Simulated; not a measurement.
# YbNb2W3: what a guessed cell relaxes into, part 2 of 2

Aim: relax a trial structure of YbNb2W3 and see where it ends.

DFT PBE, scalar-relativistic, plane waves, PAW. The steps go on from the part before.

### 4 Spin check on a coarse mesh

Input file input.yaml:

```yaml
crystal:
  lattice:
    - [8.6074105076, 0.0, 0.0]
    - [-4.3037052538, 7.4542361604, 0.0]
    - [0.0, 0.0, 2.6386482821]
  atoms:
    - { symbol: Yb, position: [0.0, 0.0, 0.5], spin: 1.0 }
    - { symbol: Nb, position: [0.3333333333, 0.6666666667, 0.0], spin: 1.0 }
    - { symbol: Nb, position: [0.6666666667, 0.3333333333, 0.0], spin: 1.0 }
    - { symbol: W, position: [0.5, 0.0, 0.0] }
    - { symbol: W, position: [0.0, 0.5, 0.0] }
    - { symbol: W, position: [0.5, 0.5, 0.0] }
basis:
  ecutwfc: 420
kpoints:
  mp_grid: { grid: [3, 3, 6] }
hamiltonian:
  xc: pbe
scf:
  occupations: { method: gaussian, width: 0.1 }
  lower_state_search: "off"
output:
  forces: true
  stress: true
  eigenvalues: true
  populations: true
magnetization:
  spin_polarized: true
```

The run is started by

```console
> dft run input.yaml --threads 1 --pin off --max-ram 2560MiB --backend cpu --events-out ev --progress --plain --runs-dir out
```

Output, shortened:

```text
[...]
SCF converged after 49 iterations
Magnetization: 0.0448 μB (46.0224 up, 45.9776 down)
Absolute magnetization: 0.9553 μB (∫|ρ↑−ρ↓|, with the PAW one-centre terms)
Spin contamination: 0.2717 ħ² per cell (⟨S²⟩ above its minimum at these occupations)
Per-site moments (μB) at R_I (Å): [(-0.03396831856848244, 1.08844241636625), (0.13511165053396007, 1.024957472053811), (0.13511165053395996, 1.024957472053811), (-0.04384232557949276, 1.024957472053811), (-0.04384232557949305, 1.024957472053811), (-0.04384232557949296, 1.0249574720538117)]
Free energy (F): -54040.675497 eV
[...]
E sigma→0 (E₀):  -54040.653961 eV
Entropy (-TS):   -0.043073 eV (-7.179 meV/atom)
Fermi energy:    11.183300 eV
[...]
--- Forces (eV/Å), atoms counted from 1 ---
  atom   1  Yb    -0.00000000     0.00000000     0.00000000
  atom   2  Nb     0.00000000    -0.00000000     0.00000000
  atom   3  Nb     0.00000000     0.00000000    -0.00000000
  atom   4  W      0.00000000     0.00000000     0.00000000
  atom   5  W      0.00000000    -0.00000000    -0.00000000
  atom   6  W     -0.00000000    -0.00000000     0.00000000
[...]
--- Stress (GPa, compression-positive) ---
       -0.000342       0.000000       0.000000
        0.000000      -0.000342       0.000000
        0.000000       0.000000       0.023256
  P = ⅓ Tr σ = 0.0075 GPa (0.075 kbar)
--- Band table (eV; the first three rows and the last of 24) ---
[...]
--- Löwdin populations: 6 sites ---
  site symbol       q [e]    m [muB]
     0     Yb     24.0544    -0.1478
     1     Nb     13.1315     0.2179
     2     Nb     13.1315     0.2179
     3      W     13.7765    -0.0824
     4      W     13.7765    -0.0824
     5      W     13.7765    -0.0824
  spilling = 0.003837 (of n_electrons = 92.000000)
```

Run time: 45 s. Hardware: 1 thread of AMD EPYC 9R14 (Zen 4), shared host; peak memory 0.63 GiB.

Site by site:

```csv
atom,moment in the atom's sphere (μB),Löwdin electrons
Yb1,-0.03,24.05
Nb2,0.14,13.13
Nb3,0.14,13.13
W4,-0.04,13.78
W5,-0.04,13.78
W6,-0.04,13.78
```

The Löwdin counts miss 0.35 of the 92 electrons, which the atomic orbitals do not span, so they are no charges.

The same cell is solved with trial moments on Nb and Yb. The largest site moment that stays is 0.14 μB and the cell's total 0.04 μB. The workflow keeps spin only above 0.25 μB on a site, so the next run goes without spin.

### 5 Final relaxation

The end of the coarse run is made exact in the group found at a tolerance of 0.06 Å and reduced to its primitive cell.

Input file input.yaml:

```yaml
crystal:
  lattice:
    - [8.6074105076, 0.0, 0.0]
    - [-4.3037052538, 7.4542361604, 0.0]
    - [0.0, 0.0, 2.6386482821]
  atoms:
    - { symbol: Yb, position: [0.0, 0.0, 0.5] }
    - { symbol: Nb, position: [0.3333333333, 0.6666666667, 0.0] }
    - { symbol: Nb, position: [0.6666666667, 0.3333333333, 0.0] }
    - { symbol: W, position: [0.5, 0.0, 0.0] }
    - { symbol: W, position: [0.0, 0.5, 0.0] }
    - { symbol: W, position: [0.5, 0.5, 0.0] }
basis:
  ecutwfc: 420
kpoints:
  mp_grid: { grid: [6, 6, 14] }
hamiltonian:
  xc: pbe
scf:
  occupations: { method: gaussian, width: 0.1 }
output:
  forces: true
  stress: true
  eigenvalues: true
  write_density: true
  write_potential: true
  elf: true
  volumetric_format: npy
relax:
  adjacent_minimum: "off"
  f_tol: 0.01
  max_steps: 80
  cell: { stress_tol: 0.05 }
```

The run is started by

```console
> dft run input.yaml --threads 1 --pin off --max-ram 2560MiB --backend cpu --events-out ev --progress --plain --runs-dir out
```

Output:

```text
Warning: RAYON_NUM_THREADS=1 ignored (pool sized by the plan → 1); use --threads N
Engine: dft, x86_64-unknown-linux-gnu
Pseudopotentials: kind: paw
Pseudopotential: Yb, paw, valence charge 24, recommended cutoff 420 eV (normal), Yb.paw
Pseudopotential: Nb, paw, valence charge 13, recommended cutoff 420 eV (normal), Nb.paw
Pseudopotential: W, paw, valence charge 14, recommended cutoff 420 eV (normal), W.paw
Functional definition: PBE
  parameter kappa = 0.804
  parameter beta = 0.06672455060314922
  exchange = pbe_x(kappa = kappa, mu = beta*pi^2/3)
  correlation = pbe_c(beta = beta)
Crystal: 6 atoms, lattice volume = 169.300 Å³
Basis set: ecut = 420 eV, 3303 PW (Γ), exchange–correlation on 120×120×36 points (8 copies of the dense FFT grid, shifted against one another)
Bands: 56, of which v1, the nominal top of the filled ones, is band 46 counted from 1 (45 counted from 0)
Symmetry: 24 space group operations
Space group: P6/mmm (ITA 191), of the structure as read, at distance tolerance 5.5e-5 Å
k-points: 56 of 504
Non-local potential: Yb, projectors of the file, l = 0: 3, l = 1: 2, l = 2: 2, l = 3: 3
Non-local potential: Nb, projectors of the file, l = 0: 3, l = 1: 2, l = 2: 2, l = 3: 1
Non-local potential: W, projectors of the file, l = 0: 3, l = 1: 2, l = 2: 2, l = 3: 1
PAW form: soft (Blöchl's): semilocal exchange-correlation on the pseudo side does not see the compensation charge
PAW one-centre angular grid: Yb, 590 points (default); XC on 64 Gauss nodes
PAW one-centre angular grid: Nb, 590 points (default); XC on 64 Gauss nodes
PAW one-centre angular grid: W, 590 points (default); XC on 64 Gauss nodes
Initial density: superposition of atomic densities (neutral atoms: chi_scale 0, normalization atom), corrected by the library's trained network
Initial wavefunctions: pseudopotential atomic-orbital guess
Functional: x = pbe(κ = 0.804, μ = 0.2195149727645171), c = pbe(β = 0.06672455060314922)
SCF iter   1: F=—  HF=-54042.624207 eV  |F-HF|=—  |Δ(HF+E_count)|=         —  Δρ=3.83e-1  dr2=3.80e2  ethr=1.77e-3  ⟨swp⟩=6.9  Hψ=14260  notcnv=0
preconditioner: auto → Kerker (q_TF=auto, 2.465 Å⁻¹)  [metal: Δε(μ)=0.004 eV  Ē_g=2.861 eV  σ=0.100 eV  W_gap=0.02  n_scr=32 (ndim 8)  ℏωp=18.9 eV  f_vac=0.006  D(μ)=44.25/eV (n_scr^D=904)]
SCF iter   2: F=—  HF=-54044.991137 eV  |F-HF|=—  |Δ(HF+E_count)|=    2.37e0  Δρ=4.18e-1  dr2=4.35e2  ethr=1.77e-3  ⟨swp⟩=3.0  Hψ=6490  notcnv=0  defer=59
SCF iter   3: F=—  HF=-54042.293992 eV  |F-HF|=—  |Δ(HF+E_count)|=    2.70e0  Δρ=2.16e-1  dr2=1.22e2  ethr=1.77e-3  ⟨swp⟩=2.8  Hψ=4146  notcnv=0  defer=45
SCF iter   4: F=—  HF=-54041.018344 eV  |F-HF|=—  |Δ(HF+E_count)|=    1.28e0  Δρ=3.73e-2  dr2=6.47e0  ethr=1.77e-3  ⟨swp⟩=2.4  Hψ=4690  notcnv=0  defer=48
SCF iter   5: F=—  HF=-54040.727242 eV  |F-HF|=—  |Δ(HF+E_count)|=   2.91e-1  Δρ=1.90e-2  dr2=1.73e0  ethr=1.77e-3  ⟨swp⟩=1.9  Hψ=4130  notcnv=0  defer=51
SCF iter   6: F=—  HF=-54040.611644 eV  |F-HF|=—  |Δ(HF+E_count)|=   1.16e-1  Δρ=1.22e-2  dr2=3.74e-1  ethr=1.77e-3  ⟨swp⟩=1.8  Hψ=3513  notcnv=0  defer=54
SCF iter   7: F=—  HF=-54040.590165 eV  |F-HF|=—  |Δ(HF+E_count)|=   2.15e-2  Δρ=8.77e-3  dr2=3.04e-1  ethr=4.06e-4  ⟨swp⟩=1.9  Hψ=4313  notcnv=0  defer=102
SCF iter   8: F=—  HF=-54040.583837 eV  |F-HF|=—  |Δ(HF+E_count)|=   6.33e-3  Δρ=8.79e-3  dr2=1.54e-1  ethr=3.30e-4  ⟨swp⟩=1.2  Hψ=3152  notcnv=0  defer=107
SCF iter   9: F=—  HF=-54040.581982 eV  |F-HF|=—  |Δ(HF+E_count)|=   1.86e-3  Δρ=7.31e-3  dr2=1.19e-1  ethr=1.68e-4  ⟨swp⟩=1.6  Hψ=3299  notcnv=0  defer=107
SCF iter  10: F=—  HF=-54040.582935 eV  |F-HF|=—  |Δ(HF+E_count)|=   9.53e-4  Δρ=7.12e-3  dr2=1.46e-1  ethr=1.30e-4  ⟨swp⟩=1.3  Hψ=3082  notcnv=0  defer=107
SCF iter  11: F=—  HF=-54040.579019 eV  |F-HF|=—  |Δ(HF+E_count)|=   3.92e-3  Δρ=5.69e-3  dr2=7.64e-2  ethr=1.30e-4  ⟨swp⟩=1.2  Hψ=3443  notcnv=0  defer=109
SCF iter  12: F=—  HF=-54040.577779 eV  |F-HF|=—  |Δ(HF+E_count)|=   1.24e-3  Δρ=4.74e-3  dr2=3.56e-2  ethr=8.30e-5  ⟨swp⟩=1.3  Hψ=3085  notcnv=0  defer=109
SCF iter  13: F=—  HF=-54040.574343 eV  |F-HF|=—  |Δ(HF+E_count)|=   3.44e-3  Δρ=1.84e-3  dr2=9.95e-3  ethr=3.87e-5  ⟨swp⟩=1.7  Hψ=3440  notcnv=0  defer=110
SCF iter  14: F=—  HF=-54040.573460 eV  |F-HF|=—  |Δ(HF+E_count)|=   8.83e-4  Δρ=7.12e-4  dr2=2.44e-3  ethr=1.08e-5  ⟨swp⟩=1.9  Hψ=3915  notcnv=0  defer=110
SCF iter  15: F=—  HF=-54040.573163 eV  |F-HF|=—  |Δ(HF+E_count)|=   2.97e-4  Δρ=1.66e-4  dr2=8.68e-5  ethr=2.65e-6  ⟨swp⟩=2.2  Hψ=4686  notcnv=0  defer=110
SCF iter  16: F=—  HF=-54040.573144 eV  |F-HF|=—  |Δ(HF+E_count)|=   1.84e-5  Δρ=4.04e-5  dr2=5.28e-6  ethr=9.43e-8  ⟨swp⟩=2.1  Hψ=5392  notcnv=0  defer=112
SCF iter  17: F=—  HF=-54040.573145 eV  |F-HF|=—  |Δ(HF+E_count)|=   1.19e-6  Δρ=1.22e-5  dr2=5.83e-7  ethr=5.74e-9  ⟨swp⟩=2.0  Hψ=5004  notcnv=0  defer=112
SCF iter  18: F=-54040.573146 eV  HF=-54040.573146 eV  |F-HF|=1.86e-8  |Δ(HF+E_count)|=   1.57e-7  Δρ=3.49e-6  dr2=5.51e-8  ethr=1.09e-10  ⟨swp⟩=17.5  Hψ=30464  notcnv=0
SCF 1 converged in 18 iterations: F = -54040.573146 eV  dr2 = 5.51e-8
relax step   1: F+E_penalty+E_count = -54040.57314557 eV  Δ(F+E_penalty+E_count) = +0.000e0 eV  max|allowed force component| = 3.701e-17 eV/Å  Δτ_max = 0.0000 Å  P = +0.719 GPa  Ω = 169.300 Å³  (18 SCF iters, dr2 threshold 1.00e-7 eV, accepted)
[... 15 lines left out ...]
relax step   2: F+E_penalty+E_count = -54040.58167670 eV  Δ(F+E_penalty+E_count) = -8.531e-3 eV  max|allowed force component| = 4.901e-17 eV/Å  Δτ_max = 0.0000 Å  P = -0.686 GPa  Ω = 171.700 Å³  energy of the carried Pulay correction = -5.435e-4 eV  (7 SCF iters, dr2 threshold 6.00e-7 eV, accepted)
[... 13 lines left out ...]
relax step   3: F+E_penalty+E_count = -54040.58527749 eV  Δ(F+E_penalty+E_count) = -3.601e-3 eV  max|allowed force component| = 2.236e-17 eV/Å  Δτ_max = 0.0000 Å  P = +0.029 GPa  Ω = 170.221 Å³  energy of the carried Pulay correction = -2.166e-4 eV  (7 SCF iters, dr2 threshold 6.00e-7 eV, accepted)
[... 11 lines left out ...]
relax step   4: F+E_penalty+E_count = -54040.58529461 eV  Δ(F+E_penalty+E_count) = -1.713e-5 eV  max|allowed force component| = 1.010e-16 eV/Å  Δτ_max = 0.0000 Å  P = +0.001 GPa  Ω = 170.296 Å³  energy of the carried Pulay correction = -2.325e-4 eV  (6 SCF iters, dr2 threshold 1.02e-8 eV, accepted)
[... 11 lines left out ...]
relax step   5: F+E_penalty+E_count = -54040.58552957 eV  Δ(F+E_penalty+E_count) = -2.350e-4 eV  max|allowed force component| = 1.018e-16 eV/Å  Δτ_max = 0.0000 Å  P = +0.002 GPa  Ω = 170.296 Å³  stress off target by 9.86e-3 GPa  SCF on the basis re-selected at this cell (its energy is not comparable with the rows above)  (6 SCF iters)
basis re-selected at this cell: Δ(F+E_penalty+E_count) = -2.350e-4 eV, ΔP = +0.000 GPa vs the last step (what re-selecting the basis moved, of the pressure what is left beyond the Pulay correction that the steps carried, after the strain that the cell walked since its last selection, with what the two solves' SCF thresholds leave and, on support functions, any second-order correction that the steps lacked; it is no measure of the basis error at this ecutwfc). This SCF's stress stands 9.86e-3 GPa from its target on what of the cell is left free (relax.cell.stress_tol is 5.00e-2 GPa) and its largest allowed force component is 1.02e-16 eV/Å (relax.f_tol is 1.00e-2 eV/Å): within both
SCF converged after 6 iterations
Free energy (F): -54040.585530 eV
Harris-Foulkes:  -54040.585530 eV  (|F-HF|=2.18e-11)
Internal energy: -54040.528598 eV  (E = F + TS)
E sigma→0 (E₀):  -54040.557064 eV
Entropy (-TS):   -0.056932 eV (-9.489 meV/atom)
Fermi energy:    11.078132 eV
--- Per-component energies (eV) ---
  E_band       = -1010.352525
  E_kinetic    = 2488.781367
  E_local      = -13078.619771  (includes V_loc(G=0)·N_el)
  E_nonlocal   = 811.055305
  E_hartree    = 5289.955189
  E_xc         = -1303.992984
  E_vxc        = -1331.035380  (∫ρ·V_xc dr)
  E_paw        = -39193.702827  (= ΣΔE_a)
  E_vpaw       = -480.444505  (= ΣTr[D̂ρ^β])
  E_aug_tail   = -0.000160  (compensation charges beyond the density's cutoff)
  E_ewald      = -9054.004717
  E_smearing   = -0.056932  (= −TS)
  E_closure    = -0.000000  (closes the sum)
  Σ components = -54040.585530   (vs F -54040.585530, Δ=0.00e0)
--- Forces (eV/Å), atoms counted from 1 ---
  atom   1  Yb     0.00000000     0.00000000     0.00000000
  atom   2  Nb     0.00000000    -0.00000000     0.00000000
  atom   3  Nb    -0.00000000     0.00000000    -0.00000000
  atom   4  W      0.00000000     0.00000000     0.00000000
  atom   5  W      0.00000000     0.00000000     0.00000000
  atom   6  W      0.00000000     0.00000000     0.00000000
  max |Σ_I F_I| component: 4.63e-18 eV/Å
--- Stress (GPa, compression-positive) ---
        0.007394      -0.000000      -0.000000
       -0.000000       0.007394      -0.000000
       -0.000000      -0.000000      -0.009860
  P = ⅓ Tr σ = 0.0016 GPa (0.016 kbar)
--- Band table (eV; the first three rows and the last of 56) ---
  k-point 0: bands = ["-62.5356", "-62.5351", "-62.5351", "-43.4084", "-43.3964", "-41.0867", "-27.0233", "-27.0233", "-26.9256", "-26.9256", "-26.9228", "-26.8780", "-26.1331", "-26.1309", "-26.1309", "-19.6400", "-19.6400", "-19.4024", "-19.4024", "-18.6673", "-18.6604", "-13.4231", "-13.4231", "-12.2565", "5.2474", "6.7337", "6.7337", "7.7479", "7.7479", "7.7663", "8.1959", "8.5245", "9.4293", "9.6140", "9.6140", "9.7043", "9.7043", "10.0442", "10.0442", "10.3856", "10.4109", "10.4233", "10.4699", "10.4699", "10.5721", "10.6184", "10.8293", "10.8293", "11.0786", "12.2185", "12.2185", "12.4634", "12.4634", "13.1510", "13.9477", "14.0441"]
[... 3 lines left out ...]
--- Relaxed structure (4 steps of the walk, 4 accepted, 1 SCFs on fresh bases) ---
  F+E_penalty+E_count = -54040.58552957 eV   max|allowed force component| = 1.018e-16 eV/Å   (the final SCF, on the basis selected at the relaxed cell)
  cell:  # Å, volume = 170.2958 Å³
    - [8.586933383725421, 0.0, 3.246305481036508e-34]
    - [-4.293466691862711, 7.436502450910884, 1.1455850232799146e-18]
    - [9.95172517115984e-35, 4.0551384322097166e-19, 2.6668409191859754]
  atoms:
    - { symbol: Yb, position: [4.81482486096809e-35, 6.018531076210112e-36, 0.5000000000000001] }
    - { symbol: Nb, position: [0.3333333333333334, 0.666666666666667, -4.333342374871281e-34] }
    - { symbol: Nb, position: [0.6666666666666669, 0.3333333333333334, 2.8888949165808538e-34] }
    - { symbol: W, position: [0.5, -5.158372433187384e-36, -1.5839683894003895e-38] }
    - { symbol: W, position: [5.551115123125783e-17, 0.5000000000000001, -4.81482486096809e-35] }
    - { symbol: W, position: [0.5, 0.5000000000000001, -2.407412430484045e-35] }
```

Run time: 2 min. Hardware: 1 thread of AMD EPYC 9R14 (Zen 4), shared host; peak memory 0.78 GiB.

Relaxation path:

```csv
step,E - E(step 1) (eV/cell),largest force component (eV/Å),pressure (GPa),volume (Å³)
1,0.0000,0.0000,0.72,169.30
2,-0.0085,0.0000,-0.69,171.70
3,-0.0121,0.0000,0.03,170.22
4,-0.0121,0.0000,0.00,170.30
5,-0.0124,0.0000,0.00,170.30
```

Step 1 is the start. Step 5 repeats the geometry before it on a plane-wave basis chosen anew for that cell, so its energy need not be comparable with the rows above.

|  | before | after | change |
| --- | --- | --- | --- |
| a (Å) | 8.607 | 8.587 | -0.2 % |
| b (Å) | 8.607 | 8.587 | -0.2 % |
| c (Å) | 2.639 | 2.667 | +1.1 % |
| volume (Å³/atom) | 28.22 | 28.38 | +0.6 % |
| shortest distance (Å) | 2.485 | 2.479 | -0.2 % |
| space group (0.01 Å) | P6/mmm | P6/mmm | same |

The run keeps the 24 symmetry operations of the start, so it could not have lowered the symmetry.

Density in a lattice plane of the grid's cell (edges 8.59 and 8.59 Å, at 0.000 of the third edge), which holds Nb and W.

Ten even steps from ' ' (0.04 e/Å³) to '@' (5.16 e/Å³):
```
                  ..**@@@@++..                  
                  ..--==::                      
                    ....                        
                  ....                          
              ..==**==..                        
            ::##@@@@**..                        
          ..++@@@@@@--                          
::==--......++%%##--....::==--..                
@@@@**::....::::......**@@@@**..            ..++
##@@++..          ..++@@%%@@++..          ..++@@
@@++..            ..**@@@@**......::::....::**@@
::                ..--==::....--##%%++......--==
                            --@@@@@@++..        
                          ..**@@@@##::          
                          ..==**==..            
                            ....                
                          ....                  
                        ::==--..                
                    ..++@@@@**..                
                    ==@@##@@==                  
```
Columns run along the first of these edges and rows up along the second, over one cell in 24 and 20 even steps from the bottom left corner. Atoms in the plane (fractional): Nb at (0.33, 0.67), Nb at (0.67, 0.33), W at (0.50, 1.00), W at (1.00, 0.50), W at (0.50, 0.50).

ELF in the same plane.

Ten even steps from ' ' (0.01) to '@' (0.78):
```
::::::::::----::..==%%####%%--..::----::::::::::
::::::::::------::==##%%**--::----::::::::::::::
::::::::::----================----::::::::::::::
::----------------====----------------::::::::::
--------==--::++%%@@@@++::--==----------::::::--
::::::--==::**@@**##@@++--==--::::------::::----
....::--====@@**::%%##--==--::....::----------::
++####++==++@@@@@@##==++**####--::----------::::
####@@**==--****====++%%####%%==--==----==----%%
  **%%====::::--====%%++  ++%%====--::::====%%**
##%%----==----==--==%%####%%++====****--==**@@##
++::::----------::--####**++==##@@@@@@++==++####
..::----------::....::--==--##%%::**@@====--::..
::----::::------::::--==--++@@##**@@**::==--::::
----::::::----------==--::++@@@@%%++::--==------
::::::::::::----------------====----------------
::::::::::::::::----================----::::::::
::::::::::::::::----::--**%%##==::------::::::::
::::::::::::----::..--%%####%%==..::----::::::::
::::::::::------..::%%++  ++%%::..------::::::::
```
Columns run along the first of these edges and rows up along the second, over one cell in 24 and 20 even steps from the bottom left corner. Atoms in the plane (fractional): Nb at (0.33, 0.67), Nb at (0.67, 0.33), W at (0.50, 1.00), W at (1.00, 0.50), W at (0.50, 0.50).

Both are smooth fields of the valence electrons: close to the nuclei they are not physical.

The highest ELF values outside the cores: 0.57 between the atoms, 1.8 Å from W.

### 6 The same system, input altered

Input file input.yaml:

```yaml
crystal:
  lattice:
    - [8.5869333837, 0.0, 0.0]
    - [-4.2934666919, 7.4365024509, 0.0]
    - [0.0, 0.0, 2.6668409192]
  atoms:
    - { symbol: Yb, position: [0.0, 0.0, 0.5] }
    - { symbol: Nb, position: [0.3333333333, 0.6666666667, 0.0] }
    - { symbol: Nb, position: [0.6666666667, 0.3333333333, 0.0] }
    - { symbol: W, position: [0.5, 0.0, 0.0] }
    - { symbol: W, position: [0.0, 0.5, 0.0] }
    - { symbol: W, position: [0.5, 0.5, 0.0] }
basis:
  ecutwfc: 420
kpoints:
  mp_grid: { grid: [6, 6, 14] }
hamiltonian:
  xc: pbe
scf:
  OCCUPATIONS: { method: gaussian, width: 0.1 }
  max_iter: 100
output:
  forces: true
  eigenvalues: true
  stress: true
```

The run is started by

```console
> dft run input.yaml --threads 1 --pin off --max-ram 2560MiB --backend cpu --events-out ev --progress --plain --runs-dir out
```

Output:

```text
Error: YAML parse error: error: line 20 column 3: unknown field `OCCUPATIONS`, expected one of max_iter, algorithm, n_extra_bands, self_checks, convergence, lower_state_search, omitted_lower_state_checks, lower_solution_reach, mixing, occupations, eigensolver, initial_density, exx
  --> <input>:20:3
   |
18 |   xc: pbe
19 | scf:
20 |   OCCUPATIONS: { method: gaussian, width: 0.1 }
   |   ^ unknown field `OCCUPATIONS`, expected one of max_iter, algorithm, n_extra_bands, self_checks, convergence, lower_state_search, omitted_lower_state_checks, lower_solution_reach, mixing, occupations, eigensolver, initial_density, exx
21 |   max_iter: 100
22 | output:
   |
```

Wall time 0.04 s (1 thread of AMD EPYC 9R14 (Zen 4), shared host); peak memory 0.03 GiB.

### 7 What went wrong

The run ended at the input check. The line that matters: «line 20 column 3: unknown field `OCCUPATIONS`, expected one of max_iter, algorithm, n_extra_bands, self_checks, convergence, ...»

One keyword is written wrongly, so the input can't be read.

What to do: write the keyword in its listed form.

### 8 Results

What follows sums up all 2 parts. Changes of volume or cell count from the first structure of part 1.

| quantity | value |
| --- | --- |
| symmetry at the end (tolerance 0.05 Å) | space group P6/mmm (No. 191) |
| conventional cell | a = 8.587 Å, b = 8.587 Å, c = 2.667 Å, α = 90.00°, β = 90.00°, γ = 120.00° |
| volume | 28.38 Å³/atom |
| energy over the elements | +2.25 eV/atom |
| gap on the mesh | none (metal) |

What this shows: The space group P6/mmm (No. 191) is kept, and the volume per atom grows by 53.5 % from the first guess. The formation energy is positive, so the separate elements lie lower. No finished test with a distortion of lower symmetry is shown, so the end may be a saddle point. The runs treat W, Yb without spin-orbit coupling. Where the f shell of Ce or Yb is open, it has no Hubbard U here, which places its levels poorly. Other magnetic orders were not searched.
